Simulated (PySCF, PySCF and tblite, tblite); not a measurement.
# C₆H₇N: a path driven as ring inversion, and NMR exchange

How fast is ring inversion in C₆H₇N (`C1=CC=CNC=C1`), and when do the exchanging lines merge?

Computed with tblite 0.8.0 (tight binding) and PySCF 2.14.0 (DFT, with response routines of our own); each step states its level. Atoms count from 0 throughout.

### 1 The starting structure

14 atoms, charge 0, multiplicity 1; geometry from: force field or distance geometry start.

Bonds of the start (Å): C0–C1 1.36, C0–C6 1.44, C0–H7 1.09, C1–C2 1.44, C1–H8 1.08, C2–C3 1.33, C2–H9 1.10, C3–H10 1.09, C3–N4 1.38, C5–C6 1.35, C5–H12 1.09, C6–H13 1.09, N4–C5 1.37, N4–H11 1.02.

### 2 GFN2-xTB relaxation, start minimum

What the job is given:

```
{"job": {"xc": "GFN2-xTB", "basis": "xTB", "kind": "relax"}, "charge": 0, "multiplicity": 1}
C      1.187500     1.077600    -0.064100
C     -0.062800     1.603500    -0.054400
C     -1.313500     0.897800     0.011700
C     -1.514900    -0.415300     0.041700
N     -0.607700    -1.449600     0.062000
C      0.755100    -1.376900     0.013600
C      1.569800    -0.307800    -0.038700
H      2.021300     1.781500    -0.100500
H     -0.143500     2.680600    -0.071300
H     -2.204400     1.543300     0.018300
H     -2.539100    -0.796400     0.086100
H     -1.002400    -2.387600     0.092800
H      1.207000    -2.364600     0.041800
H      2.646800    -0.486700    -0.061300
```

On the command line:

```sh
$ OMP_NUM_THREADS=1 python ens_run.py task.json out
```

One launch serves the whole session.

Standard output:

```text
step      E/eV     max force
  0    -523.93148    2.250
  1    -523.98288    1.909
  2    -524.02718    0.300
  3    -524.03060    0.164
  4    -524.03329    0.149
  5    -524.03502    0.112
  6    -524.03531    0.052
  7    -524.03555    0.064
  8    -524.03608    0.081
  9    -524.03626    0.050
 10    -524.03635    0.017
 11    -524.03638    0.013
 12    -524.03640    0.013
 13    -524.03642    0.011
 14    -524.03643    0.008
 15    -524.03644    0.005
 16    -524.03644    0.004
 17    -524.03644    0.004
 18    -524.03645    0.004
 19    -524.03645    0.004
 20    -524.03645    0.004
 21    -524.03645    0.005
 22    -524.03645    0.005
 23    -524.03646    0.005
 24    -524.03646    0.004
 25    -524.03646    0.005
 26    -524.03647    0.008
 27    -524.03648    0.012
 28    -524.03650    0.017
 29    -524.03654    0.031
 30    -524.03661    0.043
 31    -524.03646    0.124
 32    -524.03703    0.070
 33    -524.03738    0.053
 34    -524.02817    0.744
 35    -524.03867    0.055
 36    -524.03927    0.060
 37    -523.98408    1.421
 38    -524.04004    0.048
 39    -524.04061    0.049
 40    -524.03911    0.293
 41    -524.04203    0.047
 42    -524.04242    0.047
 43    -524.04267    0.049
 44    -524.04281    0.043
 45    -524.04410    0.112
 46    -524.04438    0.105
 47    -524.04519    0.063
 48    -524.04563    0.087
 49    -524.04643    0.157
 50    -524.04725    0.181
 51    -524.04824    0.146
 52    -524.04909    0.077
 53    -524.04977    0.084
 54    -524.05042    0.119
 55    -524.05136    0.129
 56    -524.05289    0.097
 57    -524.05567    0.166
 58    -524.05954    0.310
 59    -524.06317    0.295
 60    -524.06812    0.385
 61    -524.07595    0.457
 62    -524.07731    0.189
 63    -524.08052    0.087
 64    -524.08183    0.176
 65    -524.08283    0.092
 66    -524.08386    0.090
 67    -524.08444    0.131
 68    -524.08506    0.113
 69    -524.08561    0.038
 70    -524.08581    0.032
 71    -524.08606    0.051
 72    -524.08634    0.060
 73    -524.08657    0.047
 74    -524.08684    0.046
 75    -524.08715    0.055
 76    -524.08744    0.048
 77    -524.08765    0.034
 78    -524.08778    0.031
 79    -524.08788    0.019
 80    -524.08797    0.023
 81    -524.08803    0.020
 82    -524.08808    0.014
 83    -524.08810    0.015
 84    -524.08812    0.011
 85    -524.08813    0.009
 86    -524.08814    0.005
 87    -524.08814    0.004
 88    -524.08815    0.005
 89    -524.08815    0.003
 90    -524.08815    0.001
```

Relaxing gained 0.157 eV and moved the atoms by 0.35 Å on average (rms).

### 3 Relaxed scan, ring torsion 1 driven

What the job is given:

```
{"job": {"xc": "GFN2-xTB", "basis": "xTB", "coordinate": [["t", [0, 1, 2, 3], 1.0]], "kind": "drive"}, "charge": 0, "multiplicity": 1}
C      1.181297     1.089010     0.068237
C     -0.047430     1.604964     0.086942
C     -1.281992     0.867918    -0.166681
C     -1.489715    -0.431250     0.035475
N     -0.557758    -1.348007     0.556867
C      0.735445    -1.365637     0.001615
C      1.512550    -0.305638    -0.209134
H      2.031917     1.736785     0.237338
H     -0.176045     2.663941     0.270929
H     -2.110060     1.456027    -0.536553
H     -2.463636    -0.856211    -0.183478
H     -0.945547    -2.275108     0.660364
H      1.107980    -2.356145    -0.237502
H      2.502317    -0.481121    -0.606586
```

Standard output:

```text
point  coordinate     E/eV
  0     13.900     -524.07160
  1      0.300     -524.04050
  2    -13.800     -524.07195
  3    -27.200     -524.08738
```

The highest point is number 1, 0.7 kcal/mol above the first.

### 4 Nudged elastic band, leg 1

Changed since step 3:

```diff
@@ -1,2 +1,2 @@
-{"job": {"xc": "GFN2-xTB", "basis": "xTB", "coordinate": [["t", [0, 1, 2, 3], 1.0]], "kind": "drive"}, "charge": 0, "multiplicity": 1}
+{"job": {"xc": "GFN2-xTB", "basis": "xTB", "kind": "neb"}, "charge": 0, "multiplicity": 1}
 C      1.181297     1.089010     0.068237
```

Standard output:

```text
image   E - E0 / eV
  0       0.0000
  1       0.0100
  2       0.0329
  3       0.0537
  4       0.0335
  5       0.0102
  6       0.0000
```

The highest point is number 3, 1.2 kcal/mol above the first.

### 5 Saddle search, leg 1

What the job is given:

```
{"job": {"xc": "GFN2-xTB", "basis": "xTB", "kind": "saddle"}, "charge": 0, "multiplicity": 1}
C      1.184578     1.105805    -0.031322
C     -0.041031     1.619922    -0.055124
C     -1.319711     0.893948    -0.002095
C     -1.529256    -0.418513     0.069376
N     -0.610940    -1.463485     0.145625
C      0.773413    -1.387102     0.014476
C      1.562796    -0.315870    -0.021058
H      2.027613     1.783285    -0.059104
H     -0.150226     2.694608    -0.119777
H     -2.196174     1.525563    -0.005879
H     -2.550135    -0.781447     0.098818
H     -1.001292    -2.387998     0.080077
H      1.225315    -2.370290    -0.028854
H      2.625052    -0.498426    -0.085160
```

Standard output:

```text
step      E/eV     max force
  0    -524.03443   0.0688
  1    -524.03542   0.0816
  2    -524.03633   0.1044
  3    -524.03631   0.0867
  4    -524.03420   0.4516
  5    -524.03622   0.0791
  6    -524.03641   0.0337
  7    -524.03644   0.0033
lowest wavenumbers (cm-1): -164.5 146.6 237.6 379.6 388.8 438.1
```

Point group C2v; 1 imaginary mode, 164i cm⁻¹, carried by N4, H11. Steps downhill from it reached both ends.

### 6 DFT refinement, start: PBE0-D3(BJ)/def2-SVP

What the job is given:

```
{"job": {"xc": "PBE0", "basis": "def2-SVP", "kind": "refine"}, "charge": 0, "multiplicity": 1}
C      1.181297     1.089010     0.068237
C     -0.047430     1.604964     0.086942
C     -1.281992     0.867918    -0.166681
C     -1.489715    -0.431250     0.035475
N     -0.557758    -1.348007     0.556867
C      0.735445    -1.365637     0.001615
C      1.512550    -0.305638    -0.209134
H      2.031917     1.736785     0.237338
H     -0.176045     2.663941     0.270929
H     -2.110060     1.456027    -0.536553
H     -2.463636    -0.856211    -0.183478
H     -0.945547    -2.275108     0.660364
H      1.107980    -2.356145    -0.237502
H      2.502317    -0.481121    -0.606586
```

Standard output:

```text
step      E/eV     max force
  0     -7809.75901   0.6169
  1     -7809.80119   0.1053
  2     -7809.80194   0.0721
  3     -7809.80206   0.0340
  4     -7809.80209   0.0077
```

Run time: 78 s. Hardware: 1 thread of Arm Neoverse N1, shared host; peak memory 0.61 GiB.

Relaxing gained 0.043 eV and moved the atoms by 0.03 Å on average (rms).

**DFT refinement, saddle of leg 1: PBE0-D3(BJ)/def2-SVP**

What the job is given:

```
{"job": {"xc": "PBE0", "basis": "def2-SVP", "kind": "refine"}, "charge": 0, "multiplicity": 1}
C      1.183904     1.105113    -0.065094
C     -0.041320     1.619660    -0.046178
C     -1.321602     0.894914     0.011898
C     -1.531648    -0.418310     0.054697
N     -0.613940    -1.464034     0.057915
C      0.774679    -1.386878     0.019090
C      1.564017    -0.316931    -0.032651
H      2.026459     1.782846    -0.109478
H     -0.148312     2.696169    -0.075902
H     -2.197292     1.527224     0.019858
H     -2.551569    -0.781013     0.094497
H     -1.002333    -2.390028     0.089879
H      1.230545    -2.369356     0.036109
H      2.628412    -0.499376    -0.054641
```

Standard output:

```text
step      E/eV     max force
  0     -7809.71215   0.6484
  1     -7809.74741   0.1033
  2     -7809.74772   0.0129
```

It took 48 s on 1 thread of Arm Neoverse N1, shared host; peak memory 0.61 GiB.

The energy fell by 0.036 eV, and the atoms moved 0.02 Å (root mean square).

### 7 Shieldings, start: PBE0/pcSseg-1

What the job is given:

```
{"job": {"kind": "nmr", "xc": "PBE0", "basis": "pcSseg-1", "pop": false}, "charge": 0, "multiplicity": 1}
C      1.187862     1.087626     0.072417
C     -0.052977     1.608723     0.091498
C     -1.293363     0.877585    -0.178520
C     -1.500604    -0.431557     0.035330
N     -0.556477    -1.343969     0.529552
C      0.742909    -1.373776     0.001454
C      1.526894    -0.306885    -0.221506
H      2.031593     1.758269     0.266900
H     -0.159601     2.678478     0.300596
H     -2.140009     1.449930    -0.566692
H     -2.484864    -0.861595    -0.183560
H     -0.939203    -2.261692     0.705560
H      1.119181    -2.375183    -0.237759
H      2.517981    -0.506427    -0.637436
```

Standard output:

```text
coarse grid: 11920 points
cycle   1  E = -287.0729474519  dE =  1.124e+00  |g| = 4.088e-01  |ddm| = 3.587e+00
cycle   2  E = -287.0314988932  dE =  4.145e-02  |g| = 5.643e-01  |ddm| = 9.983e-01
cycle   3  E = -287.1154283825  dE = -8.393e-02  |g| = 1.439e-01  |ddm| = 6.478e-01
cycle   4  E = -287.1206322571  dE = -5.204e-03  |g| = 3.868e-02  |ddm| = 1.631e-01
cycle   5  E = -287.1209755960  dE = -3.433e-04  |g| = 8.902e-03  |ddm| = 4.218e-02
cycle   6  E = -287.1209894546  dE = -1.386e-05  |g| = 3.582e-03  |ddm| = 8.848e-03
cycle   7  E = -287.1209920871  dE = -2.633e-06  |g| = 3.119e-04  |ddm| = 2.643e-03
final grid: 115848 points
cycle   8  E = -287.1618599350  dE = -2.821e-05  |g| = 7.117e-03  |ddm| = 3.103e-02
cycle   9  E = -287.1618576884  dE =  2.247e-06  |g| = 7.928e-03  |ddm| = 1.454e-02
cycle  10  E = -287.1618731577  dE = -1.547e-05  |g| = 9.818e-04  |ddm| = 7.840e-03
cycle  11  E = -287.1618733482  dE = -1.905e-07  |g| = 4.288e-04  |ddm| = 1.238e-03
cycle  12  E = -287.1618733943  dE = -4.606e-08  |g| = 8.034e-05  |ddm| = 4.156e-04
cycle  13  E = -287.1618733956  dE = -1.324e-09  |g| = 3.089e-05  |ddm| = 8.309e-05
cycle  14  E = -287.1618733959  dE = -2.335e-10  |g| = 2.575e-06  |ddm| = 2.971e-05
converged SCF energy = -287.1618733959

GIAO shielding tensors (ppm)
atom      isotropic    diamagn.    paramagn.     s11        s22        s33       span
  0 C       41.445     252.697    -211.252    -80.457     60.135    144.657    225.114
  1 C       41.452     252.696    -211.244    -80.453     60.142    144.667    225.120
  2 C       64.610     253.960    -189.350    -38.600     90.707    141.724    180.325
  3 C       37.316     252.009    -214.694    -40.393      2.690    149.650    190.043
  4 N      152.265     325.265    -172.999    115.086    162.389    179.321     64.235
  5 C       37.291     252.008    -214.717    -40.406      2.628    149.652    190.058
  6 C       64.626     253.960    -189.334    -38.572     90.723    141.728    180.300
  7 H       26.198      29.371      -3.174     23.922     26.604     28.067      4.145
  8 H       26.198      29.371      -3.173     23.922     26.603     28.068      4.146
  9 H       27.161      29.801      -2.640     25.225     27.213     29.044      3.819
 10 H       26.776      29.459      -2.684     22.769     26.882     30.675      7.906
 11 H       29.704      31.721      -2.016     24.884     28.552     35.677     10.793
 12 H       26.775      29.459      -2.684     22.767     26.882     30.675      7.908
 13 H       27.161      29.801      -2.640     25.226     27.212     29.045      3.819
```

Run time: 22 s. Hardware: 1 thread of Arm Neoverse N1, shared host; peak memory 0.72 GiB.

This run: HOMO -5.08 eV, LUMO -1.15 eV; dipole 1.76 D.

### 8 Shieldings, saddle of leg 1: PBE0/pcSseg-1

What the job is given:

```
{"job": {"kind": "nmr", "xc": "PBE0", "basis": "pcSseg-1", "pop": false}, "charge": 0, "multiplicity": 1}
C      1.194018     1.112835    -0.063428
C     -0.042847     1.632278    -0.044341
C     -1.323644     0.901050     0.008418
C     -1.532660    -0.424917     0.053109
N     -0.616787    -1.470838     0.058385
C      0.770632    -1.392215     0.017496
C      1.569720    -0.314047    -0.036213
H      2.033403     1.812888    -0.103582
H     -0.131552     2.722103    -0.070211
H     -2.227620     1.513110     0.012579
H     -2.565603    -0.782434     0.089771
H     -1.005661    -2.398669     0.109587
H      1.239244    -2.380321     0.030931
H      2.639356    -0.530822    -0.062500
```

Standard output:

```text
coarse grid: 11920 points
cycle   1  E = -287.0661830742  dE =  1.139e+00  |g| = 4.203e-01  |ddm| = 3.635e+00
cycle   2  E = -287.0111317122  dE =  5.505e-02  |g| = 6.134e-01  |ddm| = 1.099e+00
cycle   3  E = -287.1127636847  dE = -1.016e-01  |g| = 1.477e-01  |ddm| = 7.118e-01
cycle   4  E = -287.1181104002  dE = -5.347e-03  |g| = 3.599e-02  |ddm| = 1.540e-01
cycle   5  E = -287.1184069480  dE = -2.965e-04  |g| = 8.136e-03  |ddm| = 3.814e-02
cycle   6  E = -287.1184184836  dE = -1.154e-05  |g| = 3.330e-03  |ddm| = 8.024e-03
cycle   7  E = -287.1184207909  dE = -2.307e-06  |g| = 2.557e-04  |ddm| = 2.216e-03
final grid: 115848 points
cycle   8  E = -287.1589403023  dE = -2.911e-05  |g| = 7.069e-03  |ddm| = 3.341e-02
cycle   9  E = -287.1589381646  dE =  2.138e-06  |g| = 7.884e-03  |ddm| = 1.353e-02
cycle  10  E = -287.1589531783  dE = -1.501e-05  |g| = 1.102e-03  |ddm| = 7.035e-03
cycle  11  E = -287.1589534370  dE = -2.588e-07  |g| = 4.141e-04  |ddm| = 1.310e-03
cycle  12  E = -287.1589534799  dE = -4.290e-08  |g| = 8.220e-05  |ddm| = 3.992e-04
cycle  13  E = -287.1589534814  dE = -1.404e-09  |g| = 3.068e-05  |ddm| = 8.832e-05
cycle  14  E = -287.1589534816  dE = -2.332e-10  |g| = 6.711e-06  |ddm| = 2.852e-05
converged SCF energy = -287.1589534816

GIAO shielding tensors (ppm)
atom      isotropic    diamagn.    paramagn.     s11        s22        s33       span
  0 C       45.316     252.170    -206.854    -52.595     72.080    116.462    169.056
  1 C       45.314     252.170    -206.856    -52.597     72.079    116.459    169.056
  2 C       72.740     254.111    -181.370     -5.902    104.783    119.340    125.242
  3 C       37.280     250.881    -213.601    -53.615     72.538     92.918    146.533
  4 N      145.703     328.369    -182.667    114.323    137.260    185.524     71.201
  5 C       37.282     250.882    -213.600    -53.612     72.539     92.918    146.530
  6 C       72.743     254.109    -181.366     -5.897    104.784    119.344    125.241
  7 H       29.129      29.482      -0.353     25.448     28.398     33.542      8.094
  8 H       29.129      29.482      -0.353     25.448     28.398     33.542      8.094
  9 H       30.175      29.856       0.319     27.077     29.423     34.026      6.949
 10 H       29.102      29.001       0.101     26.419     28.153     32.734      6.315
 11 H       32.023      31.986       0.038     28.118     33.342     34.610      6.492
 12 H       29.102      29.002       0.100     26.419     28.153     32.734      6.315
 13 H       30.176      29.856       0.319     27.078     29.423     34.026      6.948
```

Run time: 28 s. Hardware: 1 thread of Arm Neoverse N1, shared host; peak memory 0.75 GiB.

Key values: HOMO -4.62 eV, LUMO -1.49 eV; dipole 2.11 D.

The fields below are evaluated on a grid from the run's orbitals.

Frontier orbitals at PBE0/pcSseg-1, with the share of their density that lies nearest to each atom:

| orbital | energy (eV) | lies on |
| --- | --- | --- |
| HOMO | -4.62 | N4 19 %, C2 14 %, C6 14 % |
| LUMO | -1.49 | C3 16 %, C5 16 %, C0 15 % |

ELF in a plane through or near 14 of the atoms.

Ten even steps from ' ' (0.00) to '@' (1.00):
```
                                                        
                                                        
                            ....                        
                          --%%@@%%==                    
              ==%%%%++  ..##@@@@@@%%::                  
            **@@@@@@@@--..++@@@@@@++    ....            
            ==%%@@@@@@**++++::::**....##@@@@%%==        
                ==##--%%##%%--::@@**##@@@@@@@@%%        
          ::--::..****::++##++##%%==--@@@@@@@@++        
        ##@@@@@@%%----##..    ::++--==++--..            
        ##@@@@@@%%::==##..    ::++--==++--::            
          ::--....++##..**##++##%%--..@@@@@@@@++        
                ==##--@@##%%::::@@**##@@@@@@@@%%        
            ==%%@@@@@@++++++..--**::..##@@@@%%--        
            ##@@@@@@@@--..++@@@@@@++    ....            
              ==@@%%++    ##@@@@@@%%::                  
                          ::@@@@%%==                    
                            ......                      
                                                        
                                                        
```
The map spans 10.4 Å across and 10.5 Å up, centred on the molecule. Atoms in the plane (x, y in Å): C0 (1.5, -0.7), C1 (1.5, 0.7), C2 (0.3, 1.6), C3 (-1.0, 1.2), N4 (-1.6, 0.0), C5 (-1.0, -1.2), C6 (0.3, -1.6), H7 (2.5, -1.2), H8 (2.5, 1.2), H9 (0.5, 2.6), H10 (-1.7, 2.1), H11 (-2.6, 0.0), H12 (-1.7, -2.1), H13 (0.5, -2.6).

On the surface of density 0.002 e/bohr³ the electrostatic potential runs from -1.07 V near C1 to 2.05 V near H11.

### 9 Barriers, rates and exchange

What the job is given:

```
{"job": {"smiles": "C1=CC=CNC=C1", "charge": 0, "mult": 1, "motion": "ring", "what": "7-membered ring", "atoms": [0, 1, 2, 3, 4, 5, 6], "ring": [0, 1, 2, 3, 4, 5, 6], "study": "path", "level": {"kind": "nmr", "xc": "PBE0", "basis": "pcSseg-1"}, "fields": [200, 250, 400], "first": 0, "seed": 671, "refine": {"xc": "PBE0", "basis": "def2-SVP"}, "kind": "path"}, "charge": 0, "multiplicity": 1}
C      1.181297     1.089010     0.068237
C     -0.047430     1.604964     0.086942
C     -1.281992     0.867918    -0.166681
C     -1.489715    -0.431250     0.035475
N     -0.557758    -1.348007     0.556867
C      0.735445    -1.365637     0.001615
C      1.512550    -0.305638    -0.209134
H      2.031917     1.736785     0.237338
H     -0.176045     2.663941     0.270929
H     -2.110060     1.456027    -0.536553
H     -2.463636    -0.856211    -0.183478
H     -0.945547    -2.275108     0.660364
H      1.107980    -2.356145    -0.237502
H      2.502317    -0.481121    -0.606586
```

Standard output:

```text
stationary points (kcal/mol above the start)
  n  kind          group   xTB      DFT    lowest mode
  0  minimum      Cs       0.00     0.00     110.9
  1  saddle       C2v      1.19     1.94    -164.5
  2  minimum      Cs       0.00     0.00     109.0

GFN2-xTB energies: T/K, barrier G, reaction G (kcal/mol), k forward, k back (1/s)
 150.00     0.77    -0.00   2.34e+11   2.34e+11
 200.00     0.79    -0.00   5.67e+11   5.66e+11
 250.00     0.82    -0.00      1e+12   9.99e+11
 298.15     0.85    -0.00   1.48e+12   1.47e+12
 350.00     0.89    -0.00   2.02e+12   2.02e+12
 400.00     0.94    -0.00   2.55e+12   2.55e+12
 500.00     1.06    -0.00   3.59e+12   3.58e+12

PBE0-D3(BJ)/def2-SVP energies: T/K, barrier G, reaction G (kcal/mol), k forward, k back (1/s)
 150.00     0.83    -0.00    1.9e+11    1.9e+11
 200.00     0.85    -0.00   4.86e+11   4.84e+11
 250.00     0.88    -0.00   8.85e+11   8.82e+11
 298.15     0.91    -0.00   1.33e+12   1.33e+12
 350.00     0.95    -0.00   1.85e+12   1.84e+12
 400.00     1.00    -0.00   2.36e+12   2.36e+12
 500.00     1.12    -0.00   3.38e+12   3.37e+12

PBE0/pcSseg-1 + D3(BJ) energies: T/K, barrier G, reaction G (kcal/mol), k forward, k back (1/s)
 150.00     1.52    -0.00   1.89e+10   1.88e+10
 200.00     1.54    -0.00   8.58e+10   8.55e+10
 250.00     1.57    -0.00   2.21e+11    2.2e+11
 298.15     1.60    -0.00   4.17e+11   4.15e+11
 350.00     1.64    -0.00   6.87e+11   6.85e+11
 400.00     1.69    -0.00   9.94e+11    9.9e+11
 500.00     1.81    -0.00   1.69e+12   1.68e+12
```

Barriers by level (kcal/mol; ΔS‡ in cal/(mol K)). Zero-point and thermal terms come from xTB in every row. ΔG‡ leaves symmetry out; the rate counts one path, and the last column is the barrier that would give it by Eyring's equation alone:

| level | ΔE‡ | with zero-point | ΔH‡ | ΔS‡ | ΔG‡ (298 K) | ΔE of reaction | k at 298 K (1/s) | effective ΔG‡ |
| --- | --- | --- | --- | --- | --- | --- | --- | --- |
| GFN2-xTB | 1.19 | 0.74 | 0.57 | -0.9 | 0.85 | 0.00 | 1.5e+12 | 0.85 |
| PBE0-D3(BJ)/def2-SVP | 1.25 | 0.80 | 0.63 | -0.9 | 0.91 | 0.00 | 1.3e+12 | 0.91 |
| PBE0/pcSseg-1 + D3(BJ) | 1.94 | 1.49 | 1.32 | -0.9 | 1.60 | 0.00 | 4.2e+11 | 1.60 |

### 10 Summary of results

| quantity | value |
| --- | --- |
| barrier (PBE0/pcSseg-1 + D3(BJ)) | ΔE‡ 1.9, ΔG‡(298 K) 1.6 kcal/mol |
| barrier (GFN2-xTB) | ΔE‡ 1.2 kcal/mol |
| rate at 298 K | 4.2e+11 s⁻¹ |
| end of the path | the start, renumbered |

What this shows: The barrier is 1.9 kcal/mol at the DFT level (xTB: 1.2); with thermal terms and the count of paths the DFT value gives a rate of 4.2e+11 s⁻¹ at 298 K. An error of 1.4 kcal/mol changes that rate tenfold. No two sites that the motion interchanges differ enough in shielding to show exchange.
